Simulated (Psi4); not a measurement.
# C2H3BFN (SMILES FB1C=NC1): B2PLYP/def2-SVP (density fitting for correlation)

Aim: the vertical singlet–triplet gap of C2H3BFN at B2PLYP/def2-SVP (density fitting for correlation), from 2 runs. 

The calculation is run with Psi4 1.11.

4 further runs of the same task are left out: 4 set aside as unsound or not needed. Runs told in other sessions of the task aren't counted.

## 1. The system as given

C2H3BFN has 8 atoms, charge 0, and is taken as a singlet. As SMILES, `FB1C=NC1`. The shape is that of a PBE0-D4/def2-TZVP optimisation.

Bond lengths: F1–B2 1.312 Å, B2–C3 1.553 Å, C3–N4 1.291 Å, B2–C5 1.580 Å, N4–C5 1.510 Å, C3–H6 1.087 Å, C5–H7 1.093 Å, C5–H8 1.090 Å. Some angles: F1–B2–C3 135.6°, F1–B2–C5 135.3°, C3–B2–C5 86.1°, B2–C3–N4 90.7°, C3–N4–C5 99.2°, B2–C5–N4 82.2°, B2–C3–H6 145.8°, N4–C3–H6 122.6°, B2–C5–H7 120.5°, B2–C5–H8 118.9°.

## 2. The energy at B2PLYP/def2-SVP (density fitting for correlation)

calc.dat

```
memory 2200 mb

molecule m {
  0 1
  F      0.213200    -1.007300     1.918400
  B     -0.024100    -0.304800     0.836200
  C      0.319000     1.128500     0.345800
  N      0.303900     0.728600    -0.881200
  C     -0.301700    -0.640600    -0.682300
  H      0.656500     2.120900     0.633900
  H      0.257100    -1.432700    -1.186200
  H     -1.331600    -0.649700    -1.040300
  units angstrom
  symmetry c1
}

set {
  puream               true
  e_convergence        1e-09
  d_convergence        1e-08
  scf_type             pk
  dft_radial_points    99
  dft_spherical_points 590
  num_frozen_docc      5
}

energy("b2plyp/def2-SVP")
```

Command:

```console
$ psi4 -n 1 calc.dat calc.out
```

calc.out:

```text
[...]
  Running in c1 symmetry.
[...]
  Nuclear repulsion =  145.302480494240513
[...]
  Multiplicity = 1
[...]
  Nalpha       = 18
  Nbeta        = 18
[...]
    Number of basis functions: 85
[...]
   @RKS iter   1:  -256.66482007102445   -4.43548e-01   5.84908e-03 DIIS/ADIIS
[...]
   @RKS iter  13:  -256.79196379134720   -9.72022e-12   5.86628e-09 DIIS
[...]
    Orbital Energies [Eh]
    ---------------------
    Doubly Occupied:
       1A    -25.382419     2A    -14.873938     3A    -10.659674
       4A    -10.641724     5A     -7.189186     6A     -1.376313
       7A     -1.079870     8A     -0.787969     9A     -0.678476
      10A     -0.631095    11A     -0.595280    12A     -0.573993
      13A     -0.567944    14A     -0.514171    15A     -0.485093
      16A     -0.386406    17A     -0.372881    18A     -0.324651
[...]
  @RKS Final Energy:  -256.79196379134720
   => Energetics <=
    Nuclear Repulsion Energy =            145.3024804942405126
    One-Electron Energy =                -638.4501756612885401
    Two-Electron Energy =                 252.3366660897418399
    DFT Exchange-Correlation Energy =     -15.9809347140410125
    Empirical Dispersion Energy =           0.0000000000000000
    VV10 Nonlocal Energy =                  0.0000000000000000
    Total Energy =                       -256.7919637913472002
[...]
 Multipole Moments:
 ------------------------------------------------------------------------------------
     Multipole            Electronic (a.u.)      Nuclear  (a.u.)        Total (a.u.)
 ------------------------------------------------------------------------------------
 L = 1.  Multiply by 2.5417464519 to convert [e a0] to [Debye]
 Dipole X            :          0.4104525           -0.6714293           -0.2609768
 Dipole Y            :         -1.3950787            1.3570595           -0.0380192
 Dipole Z            :          4.6503266           -4.4530754            0.1972512
 Magnitude           :                                                    0.3293363
[...]
```

Run time: 9.9 s. Hardware: 1 thread of Intel Xeon 6975P-C (Granite Rapids), shared host; peak memory 1.2 GiB.

## 3. The triplet at the same level

c2h3bfn.dat

```
memory 2.2 GB

molecule system {
  0 3
  F      0.40288961    -1.90352113     3.62525060
  B     -0.04554240    -0.57598852     1.58018899
  C      0.60282263     2.13255593     0.65346729
  N      0.57428777     1.37685445    -1.66522666
  C     -0.57013037    -1.21055856    -1.28936013
  H      1.24060520     4.00792014     1.19789739
  H      0.48584859    -2.70741062    -2.24159313
  H     -2.51635931    -1.22775506    -1.96588209
  units bohr
  symmetry c1
}

set {
  reference            uks
  puream               true
  e_convergence        1e-09
  d_convergence        1e-08
  scf_type             pk
  dft_radial_points    99
  dft_spherical_points 590
  num_frozen_docc      5
  maxiter              100
}

e = energy('b2plyp/def2-SVP')
print_variables()
```

Command:

```console
$ psi4 -i c2h3bfn.dat -o c2h3bfn.out -n 1
```

c2h3bfn.out:

```text
[...]
  Running in c1 symmetry.
[...]
  Nuclear repulsion =  145.302480544955358
[...]
  Multiplicity = 3
[...]
  Nalpha       = 19
  Nbeta        = 17
[...]
    Number of basis functions: 85
[...]
   @UKS iter   1:  -256.55502131715980   -3.33749e-01   5.92298e-03 ADIIS/DIIS
[...]
   @UKS iter  19:  -256.68710885270116   -9.43601e-12   9.08054e-09 DIIS
[...]
   @S^2 Observed:                2.010140063E+00
[...]
    Orbital Energies [Eh]
    ---------------------
    Alpha Occupied:
       1A    -25.363009     2A    -14.912939     3A    -10.665637
       4A    -10.644053     5A     -7.172080     6A     -1.359272
       7A     -1.113000     8A     -0.803802     9A     -0.706275
      10A     -0.629747    11A     -0.614014    12A     -0.567658
      13A     -0.562930    14A     -0.536247    15A     -0.505133
      16A     -0.422185    17A     -0.404851    18A     -0.383827
      19A     -0.202677
    Alpha Virtual:
      20A      0.074161    21A      0.114622    22A      0.156180
      23A      0.163281    24A      0.170301    25A      0.185855
[...]
  @UKS Final Energy:  -256.68710885270116
   => Energetics <=
    Nuclear Repulsion Energy =            145.3024805449553583
    One-Electron Energy =                -638.3770388930045101
    Two-Electron Energy =                 252.3702653072081716
    DFT Exchange-Correlation Energy =     -15.9828158118601813
    Empirical Dispersion Energy =           0.0000000000000000
    VV10 Nonlocal Energy =                  0.0000000000000000
    Total Energy =                       -256.6871088527011580
  UHF NO Occupations:
  HONO-2 :   17  A 1.9974595
  HONO-1 :   18  A 1.0000000
[...]
 Multipole Moments:
 ------------------------------------------------------------------------------------
     Multipole            Electronic (a.u.)      Nuclear  (a.u.)        Total (a.u.)
 ------------------------------------------------------------------------------------
 L = 1.  Multiply by 2.5417464519 to convert [e a0] to [Debye]
 Dipole X            :          0.4285988           -0.6714293           -0.2428305
 Dipole Y            :         -1.2979349            1.3570595            0.0591246
 Dipole Z            :          3.9131146           -4.4530754           -0.5399608
 Magnitude           :                                                    0.5949958
[...]
```

Run time: 21 s. Hardware: 1 thread of Intel Xeon 6975P-C (Granite Rapids), shared host; peak memory 1.2 GiB.

## 4. Results

At B2PLYP/def2-SVP (density fitting for correlation), 5 core orbitals frozen:

| quantity | value |
| --- | --- |
| singlet: total energy | -257.01838 Eh |
| singlet: HOMO energy (SCF part's orbitals) | -8.83 eV |
| singlet: LUMO energy (SCF part's orbitals) | -0.06 eV |
| singlet: HOMO–LUMO gap (SCF part's orbitals) | 8.77 eV |
| triplet: total energy | -256.90340 Eh |
| triplet: HOMO energy (SCF part's orbitals) (highest over α and β) | -5.52 eV |
| triplet: LUMO energy (SCF part's orbitals) (lowest over α and β) | -2.60 eV |
| triplet: ⟨S²⟩ | 2.010 |
| vertical energy of the triplet above the singlet | 3.129 eV |

At this shape the triplet lies 3.13 eV (72 kcal/mol) above the singlet.
